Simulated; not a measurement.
# HgH3: one candidate of a structure search, part 2 of 3

The task: take a trial cell of HgH3 to zero force and stress.

DFT PBE, scalar-relativistic, plane waves, PAW. The steps go on from the part before.

## Step 3: A loose first relaxation

input.yaml

```yaml
crystal:
  lattice:
    - [4.06743137, 0.0, 0.0]
    - [0.0, 4.06743137, 0.0]
    - [0.0, 0.0, 3.55076254]
  atoms:
    - { symbol: Hg, position: [0.0, 0.0, 0.0] }
    - { symbol: H, position: [0.5, 0.5, 0.0] }
    - { symbol: H, position: [0.0, 0.5, 0.5] }
    - { symbol: H, position: [0.5, 0.0, 0.5] }
basis:
  ecutwfc: 420
kpoints:
  mp_grid: { grid: [4, 4, 6] }
hamiltonian:
  xc: pbe
scf:
  occupations: { method: gaussian, width: 0.1 }
  lower_state_search: "off"
output:
  forces: true
  stress: true
  eigenvalues: true
relax:
  adjacent_minimum: "off"
  f_tol: 0.04
  max_steps: 70
  cell: { stress_tol: 0.4 }
```

Run with:

```sh
$ dft run input.yaml --threads 1 --pin off --max-ram 2560MiB --backend cpu --events-out ev --progress --plain --runs-dir out
```

What it wrote:

```text
Warning: RAYON_NUM_THREADS=1 ignored (pool sized by the plan → 1); use --threads N
Engine: dft, x86_64-unknown-linux-gnu
Pseudopotentials: kind: paw
Pseudopotential: Hg, paw, valence charge 20, recommended cutoff 420 eV (normal), Hg.paw
Pseudopotential: H, paw, valence charge 1, recommended cutoff 420 eV (normal), H.paw
Functional definition: PBE
  parameter kappa = 0.804
  parameter beta = 0.06672455060314922
  exchange = pbe_x(kappa = kappa, mu = beta*pi^2/3)
  correlation = pbe_c(beta = beta)
Crystal: 4 atoms, lattice volume = 58.744 Å³
Basis set: ecut = 420 eV, 1147 PW (Γ), exchange–correlation on 60×60×48 points (8 copies of the dense FFT grid, shifted against one another)
Bands: 16, of which v1, the nominal top of the filled ones, is band 12 counted from 1 (11 counted from 0)
Symmetry: 16 space group operations
Space group: P4/mmm (ITA 123), of the structure as read, at distance tolerance 3.9e-5 Å
k-points: 24 of 96
Non-local potential: Hg, projectors of the file, l = 0: 3, l = 1: 2, l = 2: 2, l = 3: 1
Non-local potential: H, projectors of the file, l = 0: 2, l = 1: 1
PAW form: soft (Blöchl's): semilocal exchange-correlation on the pseudo side does not see the compensation charge
PAW one-centre angular grid: Hg, 590 points (default); XC on 64 Gauss nodes
PAW one-centre angular grid: H, 110 points (default); XC on 64 Gauss nodes
Initial density: superposition of atomic densities (neutral atoms: chi_scale 0, normalization atom), corrected by the library's trained network
Initial wavefunctions: pseudopotential atomic-orbital guess
Functional: x = pbe(κ = 0.804, μ = 0.2195149727645171), c = pbe(β = 0.06672455060314922)
SCF iter   1: F=—  HF=-13855.150250 eV  |F-HF|=—  |Δ(HF+E_count)|=         —  Δρ=3.66e-3  dr2=1.06e-2  ethr=1.77e-3  ⟨swp⟩=5.4  Hψ=1737  notcnv=0
preconditioner: auto → none  [insulator: Δε(μ)=0.245 eV  Ē_g=9.482 eV  σ=0.100 eV  W_gap=0.69  n_scr=10 (ndim 8)  ℏωp=18.8 eV  f_vac=0.004  D(μ)=0.48/eV (n_scr^D=0)  ε∞_Penn≈4.9]
SCF iter   2: F=—  HF=-13855.150139 eV  |F-HF|=—  |Δ(HF+E_count)|=   1.11e-4  Δρ=1.68e-3  dr2=1.88e-3  ethr=4.62e-5  ⟨swp⟩=1.1  Hψ=579  notcnv=0
SCF iter   3: F=—  HF=-13855.150331 eV  |F-HF|=—  |Δ(HF+E_count)|=   1.92e-4  Δρ=2.05e-4  dr2=1.38e-5  ethr=8.17e-6  ⟨swp⟩=1.9  Hψ=417  notcnv=0
SCF iter   4: F=—  HF=-13855.150349 eV  |F-HF|=—  |Δ(HF+E_count)|=   1.81e-5  Δρ=6.85e-5  dr2=1.69e-6  ethr=6.01e-8  ⟨swp⟩=2.3  Hψ=595  notcnv=0
SCF iter   5: F=—  HF=-13855.150354 eV  |F-HF|=—  |Δ(HF+E_count)|=   5.11e-6  Δρ=2.45e-5  dr2=2.57e-7  ethr=7.35e-9  ⟨swp⟩=2.0  Hψ=558  notcnv=0
SCF iter   6: F=-13855.150355 eV  HF=-13855.150355 eV  |F-HF|=3.72e-9  |Δ(HF+E_count)|=   3.24e-7  Δρ=7.17e-6  dr2=3.44e-8  ethr=4.35e-10  ⟨swp⟩=5.8  Hψ=1608  notcnv=0
SCF 1 converged in 6 iterations: F = -13855.150355 eV  dr2 = 3.44e-8
relax step   1: F+E_penalty+E_count = -13855.15035470 eV  Δ(F+E_penalty+E_count) = +0.000e0 eV  max|allowed force component| = 4.745e-30 eV/Å  Δτ_max = 0.0000 Å  P = -11.117 GPa  Ω = 58.744 Å³  (6 SCF iters, dr2 threshold 1.00e-7 eV, accepted)
Crystal: 4 atoms, lattice volume = 50.459 Å³
Basis set: ecut = 420 eV, 1003 PW (Γ), exchange–correlation on 60×60×48 points (8 copies of the dense FFT grid, shifted against one another)
Initial density: handed on by an earlier stage of this run
Initial wavefunctions: those handed on with the density
iter 1 solved again at ethr=1.67e-4 eV; its pass at ethr=3.10e-3 eV (dr2=3.83e-2 eV) is discarded
SCF iter   1: F=—  HF=-13855.751881 eV  |F-HF|=—  |Δ(HF+E_count)|=         —  Δρ=7.17e-3  dr2=3.99e-2  ethr=1.67e-4  ⟨swp⟩=1.0  Hψ=2369  notcnv=0
preconditioner: auto → none  [insulator: Δε(μ)=0.132 eV  Ē_g=10.012 eV  σ=0.100 eV  W_gap=0.60  n_scr=10 (ndim 8)  ℏωp=20.2 eV  f_vac=0.002  D(μ)=0.63/eV (n_scr^D=0)  ε∞_Penn≈5.1]
SCF iter   2: F=—  HF=-13855.741092 eV  |F-HF|=—  |Δ(HF+E_count)|=   1.08e-2  Δρ=1.77e-3  dr2=1.31e-3  ethr=1.67e-4  ⟨swp⟩=2.4  Hψ=542  notcnv=0
SCF iter   3: F=—  HF=-13855.740877 eV  |F-HF|=—  |Δ(HF+E_count)|=   2.15e-4  Δρ=6.11e-4  dr2=1.31e-4  ethr=5.70e-6  ⟨swp⟩=2.0  Hψ=827  notcnv=0
SCF iter   4: F=—  HF=-13855.740910 eV  |F-HF|=—  |Δ(HF+E_count)|=   3.25e-5  Δρ=1.28e-4  dr2=4.35e-6  ethr=5.69e-7  ⟨swp⟩=1.9  Hψ=418  notcnv=0
iter 5 did not close the SCF: its close was put off for the readings that it lacked (scf_convergence_deferred on its scf_iter line)
SCF iter   5: F=-13855.740914 eV  HF=-13855.740914 eV  |F-HF|=5.74e-8  |Δ(HF+E_count)|=   3.87e-6  Δρ=1.24e-5  dr2=4.87e-8  ethr=1.89e-8  ⟨swp⟩=2.1  Hψ=497  notcnv=0
SCF iter   6: F=-13855.740914 eV  HF=-13855.740914 eV  |F-HF|=1.50e-9  |Δ(HF+E_count)|=   6.50e-8  Δρ=3.09e-6  dr2=2.25e-9  ethr=2.12e-10  ⟨swp⟩=3.0  Hψ=1371  notcnv=0
the search or the solves at the SCF's close seem to have found levels that the self-consistency loop had missed (the run counts 1). By its estimate they hold under 1e-12 electrons; where the run keeps them, the occupations were computed again with them
SCF 2 converged in 6 iterations: F = -13855.740914 eV  dr2 = 2.25e-9
relax step   2: F+E_penalty+E_count = -13855.74091368 eV  Δ(F+E_penalty+E_count) = -5.906e-1 eV  max|allowed force component| = 1.749e-31 eV/Å  Δτ_max = 0.0000 Å  P = -11.206 GPa  Ω = 50.459 Å³  energy of the carried Pulay correction = +5.690e-3 eV  (6 SCF iters, dr2 threshold 4.00e-7 eV, accepted)
Crystal: 4 atoms, lattice volume = 43.264 Å³
Basis set: ecut = 420 eV, 851 PW (Γ), exchange–correlation on 60×60×48 points (8 copies of the dense FFT grid, shifted against one another)
iter 1 solved again at ethr=1.87e-4 eV; its pass at ethr=3.10e-3 eV (dr2=4.30e-2 eV) is discarded
SCF iter   1: F=—  HF=-13856.224916 eV  |F-HF|=—  |Δ(HF+E_count)|=         —  Δρ=8.38e-3  dr2=4.46e-2  ethr=1.87e-4  ⟨swp⟩=1.0  Hψ=2377  notcnv=0
preconditioner: auto → none  [insulator: Δε(μ)=0.193 eV  Ē_g=10.790 eV  σ=0.100 eV  W_gap=0.68  n_scr=10 (ndim 8)  ℏωp=21.9 eV  f_vac=0.000  D(μ)=0.89/eV (n_scr^D=4)  ε∞_Penn≈5.1]
SCF iter   2: F=—  HF=-13856.212835 eV  |F-HF|=—  |Δ(HF+E_count)|=   1.21e-2  Δρ=2.21e-3  dr2=1.89e-3  ethr=1.87e-4  ⟨swp⟩=2.5  Hψ=568  notcnv=0
SCF iter   3: F=—  HF=-13856.212437 eV  |F-HF|=—  |Δ(HF+E_count)|=   3.98e-4  Δρ=7.84e-4  dr2=2.01e-4  ethr=8.23e-6  ⟨swp⟩=1.0  Hψ=568  notcnv=0
SCF iter   4: F=—  HF=-13856.212427 eV  |F-HF|=—  |Δ(HF+E_count)|=   1.02e-5  Δρ=1.61e-4  dr2=7.08e-6  ethr=8.73e-7  ⟨swp⟩=1.8  Hψ=405  notcnv=0
iter 5 did not close the SCF: its close was put off for the readings that it lacked (scf_convergence_deferred on its scf_iter line)
SCF iter   5: F=-13856.212430 eV  HF=-13856.212430 eV  |F-HF|=1.11e-7  |Δ(HF+E_count)|=   2.63e-6  Δρ=2.40e-5  dr2=1.13e-7  ethr=3.08e-8  ⟨swp⟩=2.0  Hψ=426  notcnv=0
SCF iter   6: F=-13856.212430 eV  HF=-13856.212430 eV  |F-HF|=3.46e-9  |Δ(HF+E_count)|=   1.17e-7  Δρ=5.99e-6  dr2=8.13e-9  ethr=4.91e-10  ⟨swp⟩=2.9  Hψ=1446  notcnv=0
SCF 3 converged in 6 iterations: F = -13856.212430 eV  dr2 = 8.13e-9
relax step   3: F+E_penalty+E_count = -13856.21242963 eV  Δ(F+E_penalty+E_count) = -4.715e-1 eV  max|allowed force component| = 1.679e-31 eV/Å  Δτ_max = 0.0000 Å  P = -8.956 GPa  Ω = 43.264 Å³  energy of the carried Pulay correction = +1.139e-2 eV  (6 SCF iters, dr2 threshold 4.00e-7 eV, accepted)
Crystal: 4 atoms, lattice volume = 36.973 Å³
Basis set: ecut = 420 eV, 719 PW (Γ), exchange–correlation on 60×60×48 points (8 copies of the dense FFT grid, shifted against one another)
iter 1 solved again at ethr=2.38e-4 eV; its pass at ethr=3.10e-3 eV (dr2=5.48e-2 eV) is discarded
SCF iter   1: F=—  HF=-13856.479915 eV  |F-HF|=—  |Δ(HF+E_count)|=         —  Δρ=1.06e-2  dr2=5.60e-2  ethr=2.38e-4  ⟨swp⟩=1.0  Hψ=2388  notcnv=0
preconditioner: auto → none  [metal: Δε(μ)=0.042 eV  Ē_g=11.722 eV  σ=0.100 eV  W_gap=0.23  n_scr=6 (ndim 8)  ℏωp=23.7 eV  f_vac=0.000  D(μ)=1.49/eV (n_scr^D=10)]
SCF iter   2: F=—  HF=-13856.464935 eV  |F-HF|=—  |Δ(HF+E_count)|=   1.50e-2  Δρ=3.34e-3  dr2=3.85e-3  ethr=2.38e-4  ⟨swp⟩=2.5  Hψ=556  notcnv=0
SCF iter   3: F=—  HF=-13856.463946 eV  |F-HF|=—  |Δ(HF+E_count)|=   9.89e-4  Δρ=1.07e-3  dr2=3.34e-4  ethr=1.67e-5  ⟨swp⟩=1.1  Hψ=514  notcnv=0
SCF iter   4: F=—  HF=-13856.463908 eV  |F-HF|=—  |Δ(HF+E_count)|=   3.79e-5  Δρ=1.95e-4  dr2=8.68e-6  ethr=1.45e-6  ⟨swp⟩=1.7  Hψ=427  notcnv=0
iter 5 did not close the SCF: its close was put off for the readings that it lacked (scf_convergence_deferred on its scf_iter line)
SCF iter   5: F=-13856.463911 eV  HF=-13856.463911 eV  |F-HF|=1.23e-7  |Δ(HF+E_count)|=   2.72e-6  Δρ=2.73e-5  dr2=1.23e-7  ethr=3.77e-8  ⟨swp⟩=1.8  Hψ=418  notcnv=0
SCF iter   6: F=-13856.463911 eV  HF=-13856.463911 eV  |F-HF|=2.46e-9  |Δ(HF+E_count)|=   1.30e-7  Δρ=8.81e-6  dr2=1.67e-8  ethr=5.36e-10  ⟨swp⟩=2.8  Hψ=1475  notcnv=0
SCF 4 converged in 6 iterations: F = -13856.463911 eV  dr2 = 1.67e-8
relax step   4: F+E_penalty+E_count = -13856.46391096 eV  Δ(F+E_penalty+E_count) = -2.515e-1 eV  max|allowed force component| = 2.323e-30 eV/Å  Δτ_max = 0.0000 Å  P = -2.354 GPa  Ω = 36.973 Å³  energy of the carried Pulay correction = +1.707e-2 eV  (6 SCF iters, dr2 threshold 4.00e-7 eV, accepted)
Crystal: 4 atoms, lattice volume = 35.121 Å³
Basis set: ecut = 420 eV, 695 PW (Γ), exchange–correlation on 60×60×48 points (8 copies of the dense FFT grid, shifted against one another)
iter 1 solved again at ethr=3.03e-5 eV; its pass at ethr=3.10e-3 eV (dr2=6.98e-3 eV) is discarded
SCF iter   1: F=—  HF=-13856.475493 eV  |F-HF|=—  |Δ(HF+E_count)|=         —  Δρ=4.00e-3  dr2=7.00e-3  ethr=3.03e-5  ⟨swp⟩=1.0  Hψ=2405  notcnv=0
preconditioner: auto → none  [metal: Δε(μ)=0.089 eV  Ē_g=12.098 eV  σ=0.100 eV  W_gap=0.45  n_scr=6 (ndim 8)  ℏωp=24.3 eV  f_vac=0.000  D(μ)=1.40/eV (n_scr^D=10)]
SCF iter   2: F=—  HF=-13856.473618 eV  |F-HF|=—  |Δ(HF+E_count)|=   1.88e-3  Δρ=1.41e-3  dr2=5.91e-4  ethr=3.03e-5  ⟨swp⟩=2.4  Hψ=541  notcnv=0
SCF iter   3: F=—  HF=-13856.473459 eV  |F-HF|=—  |Δ(HF+E_count)|=   1.58e-4  Δρ=4.40e-4  dr2=5.29e-5  ethr=2.57e-6  ⟨swp⟩=1.0  Hψ=388  notcnv=0
SCF iter   4: F=—  HF=-13856.473451 eV  |F-HF|=—  |Δ(HF+E_count)|=   8.51e-6  Δρ=6.68e-5  dr2=9.56e-7  ethr=2.30e-7  ⟨swp⟩=1.7  Hψ=440  notcnv=0
iter 5 did not close the SCF: its close was put off for the readings that it lacked (scf_convergence_deferred on its scf_iter line)
SCF iter   5: F=-13856.473451 eV  HF=-13856.473451 eV  |F-HF|=1.06e-9  |Δ(HF+E_count)|=   4.17e-7  Δρ=5.69e-6  dr2=6.45e-9  ethr=4.16e-9  ⟨swp⟩=2.0  Hψ=494  notcnv=0
SCF iter   6: F=-13856.473451 eV  HF=-13856.473451 eV  |F-HF|=3.07e-10  |Δ(HF+E_count)|=   2.80e-9  Δρ=1.19e-6  dr2=1.62e-10  ethr=2.80e-11  ⟨swp⟩=1.4  Hψ=1094  notcnv=0
SCF 5 converged in 6 iterations: F = -13856.473451 eV  dr2 = 1.62e-10
relax step   5: F+E_penalty+E_count = -13856.47345139 eV  Δ(F+E_penalty+E_count) = -9.540e-3 eV  max|allowed force component| = 1.741e-31 eV/Å  Δτ_max = 0.0000 Å  P = +1.181 GPa  Ω = 35.121 Å³  energy of the carried Pulay correction = +1.888e-2 eV  (6 SCF iters, dr2 threshold 4.00e-7 eV, accepted)
Crystal: 4 atoms, lattice volume = 35.679 Å³
iter 1 solved again at ethr=2.52e-6 eV; its pass at ethr=3.10e-3 eV (dr2=5.80e-4 eV) is discarded
SCF iter   1: F=—  HF=-13856.475697 eV  |F-HF|=—  |Δ(HF+E_count)|=         —  Δρ=1.24e-3  dr2=6.39e-4  ethr=2.52e-6  ⟨swp⟩=2.0  Hψ=2515  notcnv=0
preconditioner: auto → none  [metal: Δε(μ)=0.017 eV  Ē_g=12.084 eV  σ=0.100 eV  W_gap=0.10  n_scr=6 (ndim 8)  ℏωp=24.1 eV  f_vac=0.000  D(μ)=1.36/eV (n_scr^D=10)]
SCF iter   2: F=—  HF=-13856.475535 eV  |F-HF|=—  |Δ(HF+E_count)|=   1.61e-4  Δρ=4.75e-4  dr2=6.47e-5  ethr=2.52e-6  ⟨swp⟩=2.5  Hψ=553  notcnv=0
SCF iter   3: F=—  HF=-13856.475518 eV  |F-HF|=—  |Δ(HF+E_count)|=   1.78e-5  Δρ=1.40e-4  dr2=5.08e-6  ethr=2.81e-7  ⟨swp⟩=1.2  Hψ=398  notcnv=0
iter 4 did not close the SCF: its close was put off for the readings that it lacked (scf_convergence_deferred on its scf_iter line)
SCF iter   4: F=-13856.475517 eV  HF=-13856.475517 eV  |F-HF|=5.60e-8  |Δ(HF+E_count)|=   4.05e-7  Δρ=2.38e-5  dr2=1.16e-7  ethr=2.21e-8  ⟨swp⟩=2.0  Hψ=486  notcnv=0
iter 5 did not close the SCF: its close was put off for the readings that it lacked (scf_convergence_deferred on its scf_iter line)
SCF iter   5: F=-13856.475517 eV  HF=-13856.475517 eV  |F-HF|=7.42e-10  |Δ(HF+E_count)|=   6.46e-8  Δρ=2.03e-6  dr2=5.44e-10  ethr=5.04e-10  ⟨swp⟩=2.1  Hψ=490  notcnv=0
SCF iter   6: F=-13856.475517 eV  HF=-13856.475517 eV  |F-HF|=5.46e-11  |Δ(HF+E_count)|=  7.31e-10  Δρ=6.00e-7  dr2=1.09e-10  ethr=2.36e-12  ⟨swp⟩=1.0  Hψ=1060  notcnv=0
SCF 6 converged in 6 iterations: F = -13856.475517 eV  dr2 = 1.09e-10
relax step   6: F+E_penalty+E_count = -13856.47551731 eV  Δ(F+E_penalty+E_count) = -2.066e-3 eV  max|allowed force component| = 1.633e-30 eV/Å  Δτ_max = 0.0000 Å  P = +0.006 GPa  Ω = 35.679 Å³  energy of the carried Pulay correction = +1.833e-2 eV  (6 SCF iters, dr2 threshold 4.00e-7 eV, accepted)
Basis set: ecut = 420 eV, 695 PW (Γ), exchange–correlation on 48×48×48 points (8 copies of the dense FFT grid, shifted against one another)
Initial wavefunctions: pseudopotential atomic-orbital guess (no wavefunctions were taken with the density)
iter 1 solved again at ethr=9.17e-8 eV; its pass at ethr=3.10e-3 eV (dr2=2.11e-5 eV) is discarded
SCF iter   1: F=—  HF=-13856.469446 eV  |F-HF|=—  |Δ(HF+E_count)|=         —  Δρ=7.46e-4  dr2=2.27e-5  ethr=9.17e-8  ⟨swp⟩=3.0  Hψ=2676  notcnv=0
preconditioner: auto → none  [metal: Δε(μ)=0.075 eV  Ē_g=12.065 eV  σ=0.100 eV  W_gap=0.37  n_scr=6 (ndim 8)  ℏωp=24.1 eV  f_vac=0.000  D(μ)=1.39/eV (n_scr^D=10)]
SCF iter   2: F=—  HF=-13856.469535 eV  |F-HF|=—  |Δ(HF+E_count)|=   8.87e-5  Δρ=3.65e-4  dr2=4.87e-6  ethr=9.17e-8  ⟨swp⟩=2.8  Hψ=635  notcnv=0
SCF iter   3: F=—  HF=-13856.469571 eV  |F-HF|=—  |Δ(HF+E_count)|=   3.58e-5  Δρ=5.48e-5  dr2=3.19e-7  ethr=2.12e-8  ⟨swp⟩=2.0  Hψ=560  notcnv=0
SCF iter   4: F=—  HF=-13856.469576 eV  |F-HF|=—  |Δ(HF+E_count)|=   4.96e-6  Δρ=6.55e-6  dr2=3.08e-9  ethr=1.39e-9  ⟨swp⟩=2.1  Hψ=574  notcnv=0
iter 5 did not close the SCF: its close was put off for the readings that it lacked (scf_convergence_deferred on its scf_iter line)
SCF iter   5: F=-13856.469576 eV  HF=-13856.469576 eV  |F-HF|=2.55e-11  |Δ(HF+E_count)|=   1.17e-8  Δρ=6.88e-7  dr2=9.61e-11  ethr=1.34e-11  ⟨swp⟩=2.0  Hψ=585  notcnv=0
SCF iter   6: F=-13856.469576 eV  HF=-13856.469576 eV  |F-HF|=5.46e-12  |Δ(HF+E_count)|=  6.00e-11  Δρ=1.06e-7  dr2=2.54e-12  ethr=1.00e-12  ⟨swp⟩=2.0  Hψ=1096  notcnv=0
SCF 7 converged in 6 iterations: F = -13856.469576 eV  dr2 = 2.54e-12
relax step   7: F+E_penalty+E_count = -13856.46957560 eV  Δ(F+E_penalty+E_count) = +5.942e-3 eV  max|allowed force component| = 6.471e-31 eV/Å  Δτ_max = 0.0000 Å  P = -0.138 GPa  Ω = 35.679 Å³  stress off target by 2.83e-1 GPa  SCF on the basis re-selected at this cell (its energy is not comparable with the rows above)  (6 SCF iters)
basis re-selected at this cell: Δ(F+E_penalty+E_count) = +5.942e-3 eV, ΔP = -0.144 GPa vs the last step (what re-selecting the basis moved, of the pressure what is left beyond the Pulay correction that the steps carried, after the strain that the cell walked since its last selection, with what the two solves' SCF thresholds leave and, on support functions, any second-order correction that the steps lacked; it is no measure of the basis error at this ecutwfc). The dense FFT grid was sized anew with the basis: this SCF ran on 24×24×24 points, the steps before it on 30×30×24, so part of this shift can come from that change (see relax.cell in the input reference). This SCF's stress stands 2.83e-1 GPa from its target on what of the cell is left free (relax.cell.stress_tol is 4.00e-1 GPa) and its largest allowed force component is 6.47e-31 eV/Å (relax.f_tol is 4.00e-2 eV/Å): within both
SCF converged after 6 iterations
Free energy (F): -13856.469576 eV
Harris-Foulkes:  -13856.469576 eV  (|F-HF|=5.46e-12)
Internal energy: -13856.462626 eV  (E = F + TS)
E sigma→0 (E₀):  -13856.466101 eV
Entropy (-TS):   -0.006950 eV (-1.737 meV/atom)
Fermi energy:    10.189078 eV
--- Per-component energies (eV) ---
  E_band       = -468.363132
  E_kinetic    = 637.638272
  E_local      = -3012.257688  (includes V_loc(G=0)·N_el)
  E_nonlocal   = 76.317406
  E_hartree    = 1282.420198
  E_xc         = -244.637840
  E_vxc        = -293.807153  (∫ρ·V_xc dr)
  E_paw        = -9944.871873  (= ΣΔE_a)
  E_vpaw       = -441.092827  (= ΣTr[D̂ρ^β])
  E_aug_tail   = -0.001544  (compensation charges beyond the density's cutoff)
  E_ewald      = -2651.069557
  E_smearing   = -0.006950  (= −TS)
  E_closure    = -0.000000  (closes the sum)
  Σ components = -13856.469576   (vs F -13856.469576, Δ=0.00e0)
--- Forces (eV/Å), atoms counted from 1 ---
  atom   1  Hg     0.00000000     0.00000000     0.00000000
  atom   2  H     -0.00000000     0.00000000     0.00000000
  atom   3  H      0.00000000     0.00000000     0.00000000
  atom   4  H     -0.00000000    -0.00000000     0.00000000
  max |Σ_I F_I| component: 1.16e-30 eV/Å
--- Stress (GPa, compression-positive) ---
       -0.282956      -0.000000      -0.000000
       -0.000000      -0.282956      -0.000000
       -0.000000      -0.000000       0.151089
  P = ⅓ Tr σ = -0.1383 GPa (-1.383 kbar)
--- Band table (eV; the first three rows and the last of 24) ---
  k-point 0: bands = ["-104.8500", "-53.3300", "-53.2829", "-53.2829", "-0.5330", "2.0251", "2.1164", "3.6060", "3.7423", "3.7423", "11.4523", "11.9054", "15.2116", "15.2116", "15.9930", "18.3853"]
  k-point 1: bands = ["-104.8497", "-53.3399", "-53.2822", "-53.2822", "-0.0240", "2.2566", "2.2857", "3.5276", "3.5276", "3.6265", "10.9389", "11.1687", "14.0815", "15.9204", "15.9204", "21.2679"]
  k-point 2: bands = ["-104.8492", "-53.3598", "-53.2806", "-53.2806", "1.2932", "2.5632", "2.9465", "3.1359", "3.1359", "3.6678", "7.9806", "10.5703", "14.0823", "17.7080", "17.7080", "21.3865"]
  k-point 23: bands = ["-104.8487", "-53.3684", "-53.2872", "-53.2872", "1.7512", "1.7512", "2.4270", "3.9652", "4.2635", "10.1936", "10.4820", "10.4820", "11.6605", "11.8785", "12.6613", "12.6613"]
--- Relaxed structure (6 steps of the walk, 6 accepted, 1 SCFs on fresh bases) ---
  F+E_penalty+E_count = -13856.46957560 eV   max|allowed force component| = 6.471e-31 eV/Å   (the final SCF, on the basis selected at the relaxed cell)
  cell:  # Å, volume = 35.6792 Å³
    - [3.421473133649566, -8.312480508431403e-34, 1.9874385215613264e-32]
    - [-8.312480508431403e-34, 3.421473133649566, 2.556717489714507e-33]
    - [1.3831482806460086e-32, 2.2319483384033365e-33, 3.0478128703959855]
  atoms:
    - { symbol: Hg, position: [5.839351360800433e-34, 4.723031034298568e-34, 1.2886610294167508e-34] }
    - { symbol: H, position: [0.49999999999999994, 0.49999999999999994, -8.128701360606953e-35] }
    - { symbol: H, position: [-5.0292562726389624e-34, 0.49999999999999994, 0.5] }
    - { symbol: H, position: [0.49999999999999994, -3.008283132737437e-34, 0.5] }
```

Run time: 6.2 s. Hardware: 1 thread of Intel Xeon Platinum 8488C (Sapphire Rapids), shared host; peak memory 0.46 GiB.

The steps of the relaxation:

| step | energy from step 1 (eV/cell) | largest force component (eV/Å) | pressure (GPa) | volume (Å³) |
| --- | --- | --- | --- | --- |
| 1 | 0.0000 | 0.0000 | -11.12 | 58.74 |
| 2 | -0.5906 | 0.0000 | -11.21 | 50.46 |
| 3 | -1.0621 | 0.0000 | -8.96 | 43.26 |
| 4 | -1.3136 | 0.0000 | -2.35 | 36.97 |
| 5 | -1.3231 | 0.0000 | 1.18 | 35.12 |
| 6 | -1.3252 | 0.0000 | 0.01 | 35.68 |
| 7 | -1.3192 | 0.0000 | -0.14 | 35.68 |

Step 1 is the start. Step 7 repeats the geometry before it on a plane-wave basis chosen anew for that cell, so its energy need not be comparable with the rows above.

|  | before | after | change |
| --- | --- | --- | --- |
| a (Å) | 4.067 | 3.421 | -15.9 % |
| b (Å) | 4.067 | 3.421 | -15.9 % |
| c (Å) | 3.551 | 3.048 | -14.2 % |
| volume (Å³/atom) | 14.69 | 8.92 | -39.3 % |
| shortest distance (Å) | 2.700 | 2.291 | -15.1 % |
| space group (0.01 Å) | P4/mmm | P4/mmm | same |

The run keeps the 16 symmetry operations of the start, so it could not have lowered the symmetry.

## Step 4: Another rough relaxation

The end of the coarse run is made exact in the group found at a tolerance of 0.06 Å and reduced to its primitive cell.

input.yaml, as its differences from that of step 3:

```diff
@@ -2,5 +2,5 @@
   lattice:
-    - [4.06743137, 0.0, 0.0]
-    - [0.0, 4.06743137, 0.0]
-    - [0.0, 0.0, 3.55076254]
+    - [3.4214731336, 0.0, 0.0]
+    - [0.0, 3.4214731336, 0.0]
+    - [0.0, 0.0, 3.0478128704]
   atoms:
@@ -13,3 +13,3 @@
 kpoints:
-  mp_grid: { grid: [4, 4, 6] }
+  mp_grid: { grid: [6, 6, 6] }
 hamiltonian:
```

Run with:

```sh
$ dft run input.yaml --threads 1 --pin off --max-ram 2560MiB --backend cpu --events-out ev --progress --plain --runs-dir out
```

What it wrote, cut to the lines that bear on the results:

```text
[...]
relax step   4: F+E_penalty+E_count = -13856.34403769 eV  Δ(F+E_penalty+E_count) = -2.359e-4 eV  max|allowed force component| = 1.695e-31 eV/Å  Δτ_max = 0.0000 Å  P = +0.008 GPa  Ω = 35.946 Å³  stress off target by 3.14e-2 GPa  SCF on the basis re-selected at this cell (its energy is not [...]
SCF converged after 7 iterations
Free energy (F): -13856.344038 eV
[...]
E sigma→0 (E₀):  -13856.338629 eV
[...]
  cell:  # Å, volume = 35.9464 Å³
    - [3.433191040529841, 0.0, 3.202595433849954e-33]
    - [-4.003244292312442e-34, 3.433191040529841, 3.0024332192343316e-34]
    - [2.852838879872174e-33, 2.6745364498801627e-34, 3.0497141760090267]
  atoms:
    - { symbol: Hg, position: [9.335917123525045e-36, 3.092074303757317e-38, 3.085476440469296e-38] }
    - { symbol: H, position: [0.5, 0.5, 3.085476440466352e-38] }
    - { symbol: H, position: [1.8337718440334867e-37, 0.5, 0.5] }
    - { symbol: H, position: [0.5, 8.589095288215412e-38, 0.5] }
```

Run time: 3.8 s. Hardware: 1 thread of Intel Xeon Platinum 8488C (Sapphire Rapids), shared host; peak memory 0.45 GiB.

(Part 2 of 3 ends here.)
